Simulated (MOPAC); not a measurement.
**C4H6O4 (dimethyl oxalate): PM3**

We compute a structure relaxation of C4H6O4 (dimethyl oxalate). 

Program for the calculation: MOPAC 23.2.5.

5 further runs of the same task are left out: 1 that didn't finish, 4 set aside as unsound or not needed.

### Step 1. The molecule

C4H6O4 has 14 atoms, charge 0, and is taken as a singlet. SMILES: `COC(=O)C(=O)OC`. All atoms were displaced at random from a relaxed shape. The run starts from this shape.

Bond lengths: C1–O2 1.429 Å, O2–C3 1.339 Å, C3–O4 1.198 Å, C3–C5 1.523 Å, C5–O6 1.182 Å, C5–O7 1.343 Å, O7–C8 1.427 Å, C1–H9 1.093 Å, C1–H10 1.089 Å, C1–H11 1.065 Å, C8–H12 1.102 Å, C8–H13 1.085 Å, C8–H14 1.089 Å. Some angles: C1–O2–C3 114.8°, O2–C3–O4 125.2°, O2–C3–C5 109.6°, O4–C3–C5 125.2°, C3–C5–O6 126.1°, C3–C5–O7 109.8°, O6–C5–O7 124.1°, C5–O7–C8 116.7°, O2–C1–H9 104.3°, O2–C1–H10 110.5°.

### Step 2. A structure relaxation at PM3

Contents of mol.mop:

```
PM3 GRADIENTS DISP GNORM=0.02 BONDS CYCLES=300 AUX(PRECISION=6) T=10M THREADS=1
C4H6O4
COC(=O)C(=O)OC
C      2.899916 +1     0.413893 +1    -0.573776 +1
O      1.670437 +1     0.519962 +1     0.147575 +1
C      0.627627 +1    -0.091245 +1    -0.427753 +1
O      0.657168 +1    -0.667004 +1    -1.477778 +1
C     -0.608503 +1     0.079124 +1     0.445189 +1
O     -0.650292 +1     0.624083 +1     1.493688 +1
O     -1.668427 +1    -0.490658 +1    -0.150918 +1
C     -2.908306 +1    -0.429447 +1     0.552290 +1
H      3.629395 +1     0.927686 +1     0.057796 +1
H      2.823585 +1     0.919481 +1    -1.535211 +1
H      3.193764 +1    -0.600895 +1    -0.704329 +1
H     -3.198735 +1     0.624648 +1     0.688433 +1
H     -2.809093 +1    -0.895860 +1     1.527366 +1
H     -3.630535 +1    -0.963306 +1    -0.064184 +1
```

Launch:

```
$ mopac mol.mop
```

mol.out:

```text
MOPAC v23.2.5
PM3 CALCULATION RESULTS

 *  PM3        - The PM3 Hamiltonian to be used
 *  THREADS=1  - MULTI-THREADING NOT USED
 *  CYCLES=    - DO A MAXIMUM OF 300 STEPS
 *  GNORM      - EXIT WHEN GRADIENT NORM DROPS BELOW 0.020
 *  AUX        - OUTPUT AUXILIARY INFORMATION
 *  GRADIENTS  - ALL GRADIENTS TO BE PRINTED
 *  DISP       - PRINT DISPERSION AND HYDROGEN BOND ENERGIES
 *  BONDS      - FINAL BOND-ORDER MATRIX TO BE PRINTED
PM3 GRADIENTS DISP GNORM=0.02 BONDS CYCLES=300 AUX(PRECISION=6) T=10M THREADS=1
 C4H6O4
 COC(=O)C(=O)OC
   ATOM   CHEMICAL          X               Y               Z
  NUMBER   SYMBOL      (ANGSTROMS)     (ANGSTROMS)     (ANGSTROMS)

     1       C          2.89991600  *   0.41389300  *  -0.57377600  *
     2       O          1.67043700  *   0.51996200  *   0.14757500  *
     3       C          0.62762700  *  -0.09124500  *  -0.42775300  *
     4       O          0.65716800  *  -0.66700400  *  -1.47777800  *
     5       C         -0.60850300  *   0.07912400  *   0.44518900  *
     6       O         -0.65029200  *   0.62408300  *   1.49368800  *
     7       O         -1.66842700  *  -0.49065800  *  -0.15091800  *
     8       C         -2.90830600  *  -0.42944700  *   0.55229000  *
     9       H          3.62939500  *   0.92768600  *   0.05779600  *
    10       H          2.82358500  *   0.91948100  *  -1.53521100  *
    11       H          3.19376400  *  -0.60089500  *  -0.70432900  *
    12       H         -3.19873500  *   0.62464800  *   0.68843300  *
    13       H         -2.80909300  *  -0.89586000  *   1.52736600  *
    14       H         -3.63053500  *  -0.96330600  *  -0.06418400  *

          CARTESIAN COORDINATES

    NO.       ATOM           X           Y           Z

     1         C          2.8999      0.4139     -0.5738
     2         O          1.6704      0.5200      0.1476
     3         C          0.6276     -0.0912     -0.4278
     4         O          0.6572     -0.6670     -1.4778
     5         C         -0.6085      0.0791      0.4452
     6         O         -0.6503      0.6241      1.4937
     7         O         -1.6684     -0.4907     -0.1509
     8         C         -2.9083     -0.4294      0.5523
     9         H          3.6294      0.9277      0.0578
    10         H          2.8236      0.9195     -1.5352
    11         H          3.1938     -0.6009     -0.7043
    12         H         -3.1987      0.6246      0.6884
    13         H         -2.8091     -0.8959      1.5274
    14         H         -3.6305     -0.9633     -0.0642

           Empirical Formula: C4 H6 O4  =    14 atoms

      MOLECULAR POINT GROUP   :   C2h

      RHF CALCULATION, NO. OF DOUBLY OCCUPIED LEVELS = 23

          Geometry optimization using EF

          DIAGONAL MATRIX USED AS START HESSIAN

 CYCLE:     1 TIME:   0.008 TIME LEFT: 10.00M  GRAD.:   129.580 HEAT: -154.8737
 CYCLE:     2 TIME:   0.012 TIME LEFT: 10.00M  GRAD.:    94.561 HEAT: -156.5209
 CYCLE:     3 TIME:   0.004 TIME LEFT: 10.00M  GRAD.:    54.334 HEAT: -157.4878
 CYCLE:     4 TIME:   0.008 TIME LEFT: 10.00M  GRAD.:    47.675 HEAT: -158.0523
 CYCLE:     5 TIME:   0.008 TIME LEFT: 10.00M  GRAD.:    58.878 HEAT: -158.1143
 CYCLE:     6 TIME:   0.008 TIME LEFT: 10.00M  GRAD.:    29.514 HEAT: -158.5446
 CYCLE:     7 TIME:   0.004 TIME LEFT: 10.00M  GRAD.:    26.944 HEAT: -158.6224
 CYCLE:     8 TIME:   0.004 TIME LEFT: 10.00M  GRAD.:    15.258 HEAT: -158.9087
 CYCLE:     9 TIME:   0.008 TIME LEFT: 10.00M  GRAD.:    14.650 HEAT: -158.9961
 CYCLE:    10 TIME:   0.004 TIME LEFT: 10.00M  GRAD.:    22.042 HEAT: -159.0776
[... 131 lines of further cycles ...]
 CYCLE:   142 TIME:   0.004 TIME LEFT:  9.99M  GRAD.:     0.326 HEAT: -162.0207
 CYCLE:   143 TIME:   0.008 TIME LEFT:  9.99M  GRAD.:     0.330 HEAT: -162.0206
 CYCLE:   144 TIME:   0.012 TIME LEFT:  9.99M  GRAD.:     1.169 HEAT: -162.0164
 CYCLE:   145 TIME:   0.008 TIME LEFT:  9.99M  GRAD.:     0.115 HEAT: -162.0205
 CYCLE:   146 TIME:   0.004 TIME LEFT:  9.99M  GRAD.:     0.250 HEAT: -162.0206
 CYCLE:   147 TIME:   0.012 TIME LEFT:  9.99M  GRAD.:     2.371 HEAT: -162.0167
 CYCLE:   148 TIME:   0.004 TIME LEFT:  9.99M  GRAD.:     0.349 HEAT: -162.0207
 CYCLE:   149 TIME:   0.008 TIME LEFT:  9.99M  GRAD.:     0.499 HEAT: -162.0207
 CYCLE:   150 TIME:   0.004 TIME LEFT:  9.99M  GRAD.:     0.218 HEAT: -162.0208
 CYCLE:   151 TIME:   0.008 TIME LEFT:  9.99M  GRAD.:     2.311 HEAT: -162.0167

 HEAT OF FORMATION IS ESSENTIALLY STATIONARY

 -------------------------------------------------------------------------------
 PM3 GRADIENTS DISP GNORM=0.02 BONDS CYCLES=300 AUX(PRECISION=6) T=10M THREADS=1
 C4H6O4
 COC(=O)C(=O)OC

     GEOMETRY OPTIMISED USING EIGENVECTOR FOLLOWING (EF).
     SCF FIELD WAS ACHIEVED

                              PM3 CALCULATION

          FINAL HEAT OF FORMATION =       -162.01670 KCAL/MOL =    -677.87789 KJ/MOL

          TOTAL ENERGY            =     -40154.94282 KCAL/MOL = ELECTRONIC ENERGY + CORE-CORE REPULSION
          ENERGY OF ATOMS         =      39992.92612 KCAL/MOL
                              SUM =       -162.01670 KCAL/MOL
          DISPERSION ENERGY       =          0.00000 KCAL/MOL
                              SUM =       -162.01670 KCAL/MOL = FINAL HEAT OF FORMATION

          TOTAL ENERGY            =      -1741.28313 EV
          ELECTRONIC ENERGY       =      -6722.81117 EV
          CORE-CORE REPULSION     =       4981.52805 EV
          COSMO AREA              =        150.18 SQUARE ANGSTROMS
          COSMO VOLUME            =        134.56 CUBIC ANGSTROMS

          GRADIENT NORM           =          2.31094          =       0.61762 PER ATOM
          IONIZATION POTENTIAL    =         11.287945 EV
          HOMO LUMO ENERGIES (EV) =        -11.288  0.344
          NO. OF FILLED LEVELS    =         23
          MOLECULAR WEIGHT        =        118.0890         POINT GROUP:  C2

          MOLECULAR DIMENSIONS (Angstroms)

            Atom       Atom       Distance
            H    13    H     9     6.91857
            O     4    H    12     3.94492
            H    14    O     6     3.15385

          SCF CALCULATIONS        =        176

          WALL-CLOCK TIME         =      0.859 SECONDS
          COMPUTATION TIME        =      0.656 SECONDS

          LARGEST ATOMIC GRADIENTS

          Atom     Label                     Cartesian Gradients           Cartesian Coordinates       |Gradient|
                                           X          Y          Z        X          Y          Z

             2       O                  -0.573     -1.085     -0.099    1.41028    0.78668   -0.23615      1.231
             3       C                   0.293      0.742     -0.512    0.74182   -0.39692   -0.20269      0.948
            14       H                   0.384     -0.270      0.776   -3.52313    0.38447   -0.49981      0.907
             8       C                  -0.656      0.371     -0.157   -2.90090    0.12953    0.36028      0.769
            12       H                   0.037     -0.395     -0.470   -2.94321    0.92100    1.11474      0.615
             1       C                   0.193      0.562     -0.096    2.65864    0.83839   -0.89852      0.601
             4       O                   0.068      0.329      0.283    1.18629   -1.38969   -0.73178      0.439
             9       H                  -0.001     -0.427      0.052    2.95893    1.87715   -0.74389      0.430
             6       O                  -0.050     -0.065      0.296   -0.70771   -0.48963    1.76601      0.307
             5       C                   0.263     -0.007     -0.107   -0.56421   -0.29558    0.58058      0.283

       FINAL  POINT  AND  DERIVATIVES

   PARAMETER     ATOM    TYPE            VALUE        GRADIENT
      1          1  C    CARTESIAN X     2.658637      0.192507  KCAL/ANGSTROM
      2          1  C    CARTESIAN Y     0.838392      0.561593  KCAL/ANGSTROM
      3          1  C    CARTESIAN Z    -0.898516     -0.096056  KCAL/ANGSTROM
      4          2  O    CARTESIAN X     1.410278     -0.572731  KCAL/ANGSTROM
      5          2  O    CARTESIAN Y     0.786680     -1.084611  KCAL/ANGSTROM
      6          2  O    CARTESIAN Z    -0.236151     -0.099432  KCAL/ANGSTROM
      7          3  C    CARTESIAN X     0.741816      0.292956  KCAL/ANGSTROM
      8          3  C    CARTESIAN Y    -0.396915      0.742399  KCAL/ANGSTROM
      9          3  C    CARTESIAN Z    -0.202690     -0.512466  KCAL/ANGSTROM
     10          4  O    CARTESIAN X     1.186287      0.067610  KCAL/ANGSTROM
     11          4  O    CARTESIAN Y    -1.389686      0.328565  KCAL/ANGSTROM
     12          4  O    CARTESIAN Z    -0.731784      0.283349  KCAL/ANGSTROM
     13          5  C    CARTESIAN X    -0.564213      0.262506  KCAL/ANGSTROM
     14          5  C    CARTESIAN Y    -0.295583     -0.007200  KCAL/ANGSTROM
     15          5  C    CARTESIAN Z     0.580578     -0.106719  KCAL/ANGSTROM
     16          6  O    CARTESIAN X    -0.707714     -0.049802  KCAL/ANGSTROM
     17          6  O    CARTESIAN Y    -0.489627     -0.064642  KCAL/ANGSTROM
     18          6  O    CARTESIAN Z     1.766005      0.296181  KCAL/ANGSTROM
     19          7  O    CARTESIAN X    -1.614882      0.235229  KCAL/ANGSTROM
     20          7  O    CARTESIAN Y     0.031952      0.150070  KCAL/ANGSTROM
     21          7  O    CARTESIAN Z    -0.219883     -0.013496  KCAL/ANGSTROM
     22          8  C    CARTESIAN X    -2.900903     -0.655617  KCAL/ANGSTROM
     23          8  C    CARTESIAN Y     0.129529      0.370516  KCAL/ANGSTROM
     24          8  C    CARTESIAN Z     0.360283     -0.156786  KCAL/ANGSTROM
     25          9  H    CARTESIAN X     2.958933     -0.001044  KCAL/ANGSTROM
     26          9  H    CARTESIAN Y     1.877148     -0.427297  KCAL/ANGSTROM
     27          9  H    CARTESIAN Z    -0.743892      0.051768  KCAL/ANGSTROM
     28         10  H    CARTESIAN X     2.555265     -0.135822  KCAL/ANGSTROM
     29         10  H    CARTESIAN Y     0.619518     -0.098372  KCAL/ANGSTROM
     30         10  H    CARTESIAN Z    -1.966161      0.202604  KCAL/ANGSTROM
     31         11  H    CARTESIAN X     3.386960      0.058288  KCAL/ANGSTROM
     32         11  H    CARTESIAN Y     0.156073     -0.005584  KCAL/ANGSTROM
     33         11  H    CARTESIAN Z    -0.447404     -0.031357  KCAL/ANGSTROM
     34         12  H    CARTESIAN X    -2.943212      0.036711  KCAL/ANGSTROM
     35         12  H    CARTESIAN Y     0.921000     -0.394832  KCAL/ANGSTROM
     36         12  H    CARTESIAN Z     1.114736     -0.469927  KCAL/ANGSTROM
     37         13  H    CARTESIAN X    -3.222307     -0.114456  KCAL/ANGSTROM
     38         13  H    CARTESIAN Y    -0.821039      0.198903  KCAL/ANGSTROM
     39         13  H    CARTESIAN Z     0.798383     -0.124062  KCAL/ANGSTROM
     40         14  H    CARTESIAN X    -3.523130      0.383667  KCAL/ANGSTROM
     41         14  H    CARTESIAN Y     0.384466     -0.269508  KCAL/ANGSTROM
     42         14  H    CARTESIAN Z    -0.499806      0.776398  KCAL/ANGSTROM

   ATOM   CHEMICAL          X               Y               Z
  NUMBER   SYMBOL      (ANGSTROMS)     (ANGSTROMS)     (ANGSTROMS)

     1       C          2.65863678  *   0.83839211  *  -0.89851558  *
     2       O          1.41027759  *   0.78667955  *  -0.23615078  *
     3       C          0.74181584  *  -0.39691506  *  -0.20268986  *
     4       O          1.18628734  *  -1.38968588  *  -0.73178365  *
     5       C         -0.56421282  *  -0.29558348  *   0.58057761  *
     6       O         -0.70771381  *  -0.48962685  *   1.76600516  *
     7       O         -1.61488196  *   0.03195236  *  -0.21988295  *
     8       C         -2.90090298  *   0.12952932  *   0.36028338  *
     9       H          2.95893254  *   1.87714836  *  -0.74389223  *
    10       H          2.55526547  *   0.61951757  *  -1.96616135  *
    11       H          3.38696026  *   0.15607267  *  -0.44740386  *
    12       H         -2.94321168  *   0.92100027  *   1.11473601  *
    13       H         -3.22230720  *  -0.82103852  *   0.79838291  *
    14       H         -3.52313049  *   0.38446629  *  -0.49980624  *

                             CARTESIAN COORDINATES

   1    C        2.658636779     0.838392110    -0.898515579
   2    O        1.410277595     0.786679546    -0.236150778
   3    C        0.741815843    -0.396915063    -0.202689864
   4    O        1.186287342    -1.389685880    -0.731783646
   5    C       -0.564212825    -0.295583477     0.580577614
   6    O       -0.707713810    -0.489626849     1.766005157
   7    O       -1.614881957     0.031952361    -0.219882946
   8    C       -2.900902981     0.129529324     0.360283382
   9    H        2.958932539     1.877148359    -0.743892232
  10    H        2.555265472     0.619517572    -1.966161345
  11    H        3.386960264     0.156072672    -0.447403857
  12    H       -2.943211679     0.921000273     1.114736011
  13    H       -3.222307201    -0.821038518     0.798382911
  14    H       -3.523130491     0.384466290    -0.499806237

           Empirical Formula: C4 H6 O4  =    14 atoms

      MOLECULAR POINT GROUP   :   C2

                  EIGENVALUES
 -41.04369 -39.32560 -36.53597 -36.31142 -29.22507 -27.80205 -24.52686 -21.16598
 -19.56189 -18.42858 -18.28276 -17.03572 -17.02705 -16.15892 -15.08822 -14.29441
 -14.29045 -13.68233 -13.52444 -12.57760 -11.95393 -11.94215 -11.28794   0.34416
   0.41282   0.71505   2.57031   2.97084   3.38362   3.72630   3.73989   3.76205
   3.86787   3.87295   4.60283   4.89913   6.41170   6.65691

              NET ATOMIC CHARGES AND DIPOLE CONTRIBUTIONS

  ATOM NO.   TYPE          CHARGE      No. of ELECS.   s-Pop       p-Pop
    1          C           0.076604        3.9234     1.13226     2.79114
    2          O          -0.251028        6.2510     1.83622     4.41481
    3          C           0.381059        3.6189     1.18579     2.43315
    4          O          -0.337018        6.3370     1.86319     4.47382
    5          C           0.381111        3.6189     1.18610     2.43279
    6          O          -0.336531        6.3365     1.86326     4.47327
    7          O          -0.251277        6.2513     1.83659     4.41469
    8          C           0.076747        3.9233     1.13198     2.79127
    9          H           0.051138        0.9489     0.94886
   10          H           0.038886        0.9611     0.96111
   11          H           0.040352        0.9596     0.95965
   12          H           0.038961        0.9610     0.96104
   13          H           0.040127        0.9599     0.95987
   14          H           0.050870        0.9491     0.94913
 DIPOLE           X         Y         Z       TOTAL
 POINT-CHG.    -0.466     1.858    -1.022     2.171
 HYBRID         0.004    -0.023     0.011     0.026
 SUM           -0.462     1.835    -1.011     2.145

          ATOMIC ORBITAL ELECTRON POPULATIONS

     Atom    s        px        py        pz
    1  C   1.13226   0.83278   0.99975   0.95861
    2  O   1.83622   1.34418   1.35203   1.71860
    3  C   1.18579   0.83265   0.82429   0.77621
    4  O   1.86319   1.67384   1.40262   1.39737
    5  C   1.18610   0.83937   0.74236   0.85105
    6  O   1.86326   1.85381   1.40650   1.21296
    7  O   1.83659   1.17268   1.82332   1.41869
    8  C   1.13198   0.81117   0.99965   0.98046
    9  H   0.94886
   10  H   0.96111
   11  H   0.95965
   12  H   0.96104
   13  H   0.95987
   14  H   0.94913

          BONDING CONTRIBUTION OF EACH M.O.

  1.1580  1.1072  0.9360  0.9052  1.6621  1.6547  1.2385  1.2492  1.5254  1.3389
  1.3560  1.3180  1.3055  1.4670  1.5563  1.7982  1.7993  1.5768  1.7080  0.6819
  0.9940  0.9900  0.7195 -2.0889 -2.0350 -2.1846 -2.0395 -2.0888 -2.0672 -1.9416
 -1.9384 -1.9646 -1.9775 -1.9773 -1.9929 -1.9489 -1.9057 -1.8948

            (VALENCIES)   BOND ORDERS

     1  C     (3.926)    10  H 0.981    11  H 0.981     9  H 0.976     2  O 0.957     5  C 0.013

     2  O     (2.188)     3  C 1.036     1  C 0.957     4  O 0.138     5  C 0.026

     3  C     (3.844)     4  O 1.855     2  O 1.036     5  C 0.846     6  O 0.043     7  O 0.026     8  C 0.013
                          9  H 0.013

     4  O     (2.070)     3  C 1.855     2  O 0.138     5  C 0.043     6  O 0.011

     5  C     (3.844)     6  O 1.856     7  O 1.035     3  C 0.846     4  O 0.043     2  O 0.026     1  C 0.013
                         14  H 0.013

     6  O     (2.071)     5  C 1.856     7  O 0.138     3  C 0.043     4  O 0.011

     7  O     (2.187)     5  C 1.035     8  C 0.957     6  O 0.138     3  C 0.026

     8  C     (3.927)    12  H 0.981    13  H 0.981    14  H 0.976     7  O 0.957     3  C 0.013

     9  H     (0.997)     1  C 0.976     3  C 0.013

    10  H     (0.998)     1  C 0.981

    11  H     (0.998)     1  C 0.981

    12  H     (0.998)     8  C 0.981

    13  H     (0.998)     8  C 0.981

    14  H     (0.997)     8  C 0.976     5  C 0.013

 *                    *
 * JOB ENDED NORMALLY *
 *                    *

 TOTAL JOB TIME:             0.86 SECONDS

 == MOPAC DONE ==
```

Wall time 0.88 s (1 thread of Arm Neoverse N1, shared host).

Steps, from the record of the run:

| step | energy from the first frame kept (eV) | largest force (eV/Å) |
| --- | --- | --- |
| 0 | 0.0000 | 3.2040 |
| 7 | -0.1750 | 0.3544 |
| 14 | -0.1967 | 0.1899 |
| 21 | -0.1989 | 0.0122 |
| 28 | -0.1990 | 0.0074 |
| 35 | -0.1991 | 0.0038 |
| 42 | -0.1995 | 0.0197 |
| 49 | -0.2033 | 0.2709 |
| 56 | -0.2243 | 0.3166 |
| 63 | -0.2602 | 0.2666 |
| 70 | -0.2855 | 0.2437 |
| 77 | -0.3059 | 0.1374 |
| 84 | -0.3079 | 0.0627 |
| 91 | -0.3097 | 0.0251 |
| 98 | -0.3098 | 0.0160 |
| 105 | -0.3098 | 0.0049 |
| 112 | -0.3099 | 0.0282 |
| 119 | -0.3098 | 0.0471 |
| 126 | -0.3099 | 0.0043 |
| 133 | -0.3099 | 0.0066 |
| 140 | -0.3099 | 0.0064 |
| 147 | -0.3099 | 0.0078 |
| 150 | -0.3098 | 0.0534 |

After the run. Bond lengths: C1–O2 1.414 Å, O2–C3 1.360 Å, C3–O4 1.210 Å, C3–C5 1.526 Å, C5–O6 1.210 Å, C5–O7 1.361 Å, O7–C8 1.414 Å, C1–H9 1.092 Å, C1–H10 1.095 Å, C1–H11 1.095 Å, C8–H12 1.094 Å, C8–H13 1.095 Å, C8–H14 1.092 Å. Some angles: C1–O2–C3 118.5°, O2–C3–O4 121.5°, O2–C3–C5 112.1°, O4–C3–C5 126.4°, C3–C5–O6 126.4°, C3–C5–O7 112.0°, O6–C5–O7 121.6°, C5–O7–C8 118.5°, O2–C1–H9 102.2°, O2–C1–H10 111.5°.

### Step 3. Outcome

Level: PM3.

```
               quantity            value
total energy at the end     -63.99097 Eh
          dipole moment           2.15 D
            HOMO energy        -11.29 eV
            LUMO energy          0.34 eV
          HOMO–LUMO gap         11.63 eV
      heat of formation  -162.0 kcal/mol
```

At the final geometry: Bond lengths: C1–O2 1.414 Å, O2–C3 1.360 Å, C3–O4 1.210 Å, C3–C5 1.526 Å, C5–O6 1.210 Å, C5–O7 1.361 Å, O7–C8 1.414 Å, C1–H9 1.092 Å, C1–H10 1.095 Å, C1–H11 1.095 Å, C8–H12 1.094 Å, C8–H13 1.095 Å, C8–H14 1.092 Å. Some angles: C1–O2–C3 118.5°, O2–C3–O4 121.5°, O2–C3–C5 112.1°, O4–C3–C5 126.4°, C3–C5–O6 126.4°, C3–C5–O7 112.0°, O6–C5–O7 121.6°, C5–O7–C8 118.5°, O2–C1–H9 102.2°, O2–C1–H10 111.5°. The optimisation stopped short of its gradient threshold. The optimisation took 150 steps and changed the energy by -0.310 eV.
